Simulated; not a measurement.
# One shape, several levels: GeH2 (SMILES [H][Ge][H])

Aim: a comparison of 6 runs (UHF/STO-3G, CAM-B3LYP/STO-3G, UB3LYP/STO-3G, UPBE0/STO-3G, UMP2/STO-3G, CCSDT/STO-3G) of GeH2. 

The results are computed with an electronic-structure code.

33 further runs of the same task are left out: 6 that didn't finish, 27 set aside as unsound or not needed.

### Step 1. The system as given

GeH2 has 3 atoms, charge 0, and is taken as a singlet. As SMILES, `[H][Ge][H]`. The H3–Ge1 distance was set to 2.009 Å, away from the relaxed value.

Bond lengths: Ge1–H2 1.609 Å. A long bond or contact: Ge1–H3 2.009 Å.

### Step 2. A single-point energy at UHF/STO-3G (run 1)

molecule.yaml

```yaml
crystal:
  periodic: [false, false, false]
  atoms:
    - {symbol: Ge, position_ang: [0.281629, -0.018031, -1.071956]}
    - {symbol: H, position_ang: [1.375879, -0.026801, 0.107504]}
    - {symbol: H, position_ang: [-1.103430, 0.026870, 0.382580]}
basis:
  gaussian: {orbitals: STO-3G}
magnetization: {spin_polarized: true, initial_magnetization: 0}
hamiltonian: {xc: hf}
accuracy: high
```

Command:

```bash
$ dft run molecule.yaml --threads 1 --pin off --max-ram 2610MiB --events-out events.jsonl --progress --plain --runs-dir runs
```

Log:

```text
Warning: RAYON_NUM_THREADS=1 ignored (pool sized by the plan → 1); use --threads N
Functional definition: HF
  name "HF"
  exchange = exact_x
  correlation = 0
232 factors; integrals over basis functions are off by at most 2.0e-8 eV
mean field evaluation 1: about -55857.7509 eV, gradient 6.2e0 eV
mean field evaluation 2: about -55857.7612 eV, gradient 6.2e0 eV
mean field evaluation 4: about -55858.3209 eV, gradient 3.6e-1 eV
mean field evaluation 8: about -55858.3221 eV, gradient 1.7e-6 eV
mean field evaluation 16: about -55858.3247 eV, gradient 1.4e-2 eV
mean field evaluation 32: about -55858.3221 eV, gradient 9.0e-8 eV
mean field evaluation 64: about -55858.1559 eV, gradient 1.3e0 eV
mean field evaluation 96: about -55858.3221 eV, gradient 5.9e-8 eV
mean field -55858.32479420 eV, -2052.7555740545 hartree, gradient 9.0e-8 eV, S^2 0.066840; 3 other end points of the search recorded, 0 dependent functions left out
reference -55858.32479420 eV, -2052.7555740545 hartree; 17, 17 occupied and 3, 3 virtual orbitals, 232 factors
Total energy: -55858.32479420 eV, -2052.7555740545 hartree
```

It took 0.24 s on 1 thread of Arm Neoverse V1, shared host.

### Step 3. A single-point energy at CAM-B3LYP/STO-3G (run 2)

in.yaml

```yaml
crystal:
  periodic: [false, false, false]
  atoms:
    - {symbol: Ge, position_ang: [0.281629, -0.018031, -1.071956]}
    - {symbol: H, position_ang: [1.375879, -0.026801, 0.107504]}
    - {symbol: H, position_ang: [-1.103430, 0.026870, 0.382580]}
basis:
  gaussian: {orbitals: STO-3G}
hamiltonian: {xc: {name: CAM-B3LYP}}
accuracy: high
```

Command:

```bash
$ dft run in.yaml --threads 1 --pin off --max-ram 2610MiB --events-out events.jsonl --progress --plain --runs-dir runs
```

Log (excerpt; [...] marks lines left out):

```text
Warning: RAYON_NUM_THREADS=1 ignored (pool sized by the plan → 1); use --threads N
Functional definition: CAM-B3LYP
  name "CAM-B3LYP"
[...]
232 factors; integrals over basis functions are off by at most 2.0e-8 eV
82 factors; integrals over basis functions are off by at most 1.4e-9 eV
[...]
mean field -55895.33281351 eV, -2054.1155936790 hartree, gradient 2.8e-8 eV, S^2 0.000000; 4 other end points of the search recorded, 0 dependent functions left out
reference -55895.33282492 eV, -2054.1155940983 hartree; 17, 17 occupied and 3, 3 virtual orbitals, 232 factors
Total energy: -55895.33282492 eV, -2054.1155940983 hartree
```

Run time: 1.3 s. Hardware: 1 thread of Arm Neoverse V1, shared host.

Runs 3 to 4 aren't shown in full; the table further down has their settings and results.

### Step 4. The energy at UMP2/STO-3G (run 5)

input.yaml

```yaml
crystal:
  periodic: [false, false, false]
  atoms:
    - {symbol: Ge, position_ang: [0.281629, -0.018031, -1.071956]}
    - {symbol: H, position_ang: [1.375879, -0.026801, 0.107504]}
    - {symbol: H, position_ang: [-1.103430, 0.026870, 0.382580]}
basis:
  gaussian: {orbitals: STO-3G}
magnetization: {spin_polarized: true}
correlation: {method: mp2, frozen_orbitals: {Ge: 9, H: 0}}
accuracy: high
```

Command:

```bash
$ dft run input.yaml --threads 1 --pin off --max-ram 2610MiB --events-out events.jsonl --progress --plain --runs-dir runs
```

Log (excerpt; [...] marks lines left out):

```text
Warning: RAYON_NUM_THREADS=1 ignored (pool sized by the plan → 1); use --threads N
Functional definition: HF
  name "HF"
[...]
232 factors; integrals over basis functions are off by at most 2.0e-8 eV
[...]
mean field -55858.32479420 eV, -2052.7555740545 hartree, gradient 9.0e-8 eV, S^2 0.066840; 6 other end points of the search recorded, 0 dependent functions left out
9 core orbitals not correlated: weight in the atoms' cores, before any rotation towards them, 1.000 or more for the frozen orbitals, at most 0.000 for the correlated occupied ones
reference -55858.32479420 eV, -2052.7555740545 hartree; 8, 8 occupied and 3, 3 virtual orbitals, 232 factors
second order -1.14411852 eV of doubles, -0.00000000 eV of singles
Total energy: -55859.46891273 eV, -2052.7976196348 hartree
```

It took 0.24 s on 1 thread of Arm Neoverse V1, shared host.

### Step 5. The energy at CCSDT/STO-3G (run 6)

in.yaml

```yaml
crystal:
  periodic: [false, false, false]
  atoms:
    - symbol: Ge
      position_ang: [0.281629, -0.018031, -1.071956]
    - symbol: H
      position_ang: [1.375879, -0.026801, 0.107504]
    - symbol: H
      position_ang: [-1.103430, 0.026870, 0.382580]
basis:
  gaussian: {orbitals: STO-3G}
correlation: {method: ccsdt, frozen_orbitals: {Ge: 9, H: 0}}
accuracy: high
scf: {omitted_lower_state_checks: [cluster_reference, increment]}
```

Command:

```bash
$ dft run in.yaml --threads 1 --pin off --max-ram 2610MiB --events-out events.jsonl --progress --plain --runs-dir runs
```

Log (excerpt; [...] marks lines left out):

```text
Warning: RAYON_NUM_THREADS=1 ignored (pool sized by the plan → 1); use --threads N
Functional definition: HF
  name "HF"
[...]
232 factors; integrals over basis functions are off by at most 2.0e-8 eV
[...]
mean field -55858.32210233 eV, -2052.7554751301 hartree, gradient 6.3e-8 eV, S^2 0.000000; 0 other end points of the search recorded, 0 dependent functions left out; unrestricted orbitals would lower it
9 core orbitals not correlated: weight in the atoms' cores, before any rotation towards them, 1.000 or more for the frozen orbitals, at most 0.000 for the correlated occupied ones
reference -55858.32210233 eV, -2052.7554751301 hartree; 8, 8 occupied and 3, 3 virtual orbitals, 232 factors
second order -1.17691384 eV of doubles, -0.00000000 eV of singles
cycle   1  -1.61032435 eV  change   -4.3e-1 eV  update   7.6e-2
[...]
cycle  27  -1.94413006 eV  change   6.6e-10 eV  update  9.2e-10
Total energy: -55860.26623239 eV, -2052.8269205921 hartree
Checks for a lower state left out: cluster_reference, increment
```

It took 0.34 s on 1 thread of Arm Neoverse V1, shared host.

### Step 6. All runs side by side

```tsv
run	level	frozen core orbitals	energy (Eh)	wall time
1	UHF/STO-3G	–	-2052.755574	0.24 s
2	CAM-B3LYP/STO-3G	–	-2054.115594	1.3 s
3	UB3LYP/STO-3G	–	-2054.070345	4.5 s
4	UPBE0/STO-3G	–	-2053.859436	2.2 s
5	UMP2/STO-3G	9	-2052.797620	0.24 s
6	CCSDT/STO-3G	9	-2052.826921	0.34 s
```

### Step 7. Results

| quantity | value |
| --- | --- |
| run 6: total energy | -2052.82692 Eh |
| run 6: correlation energy (9 core orbitals frozen) | -71.4 mEh |
| run 6: T1 diagnostic | 0.009 |

In words: Below the UHF energy at the same shape and in the same basis (STO-3G): UMP2 -42.0 mEh; CCSDT -71.3 mEh. Some of these start from another determinant than that one, so these aren't their correlation energies. Totals of different functionals can't be ranked against each other. In run 6 the log says that unrestricted orbitals would lower the reference, so the values rest on an unstable closed-shell determinant (other closed-shell runs at this shape may share the fault). In runs 1, 2, 3, 4, 5, 6 the basis is minimal, so the values are rough. All runs together took 8.8 s, the longest 4.5 s.
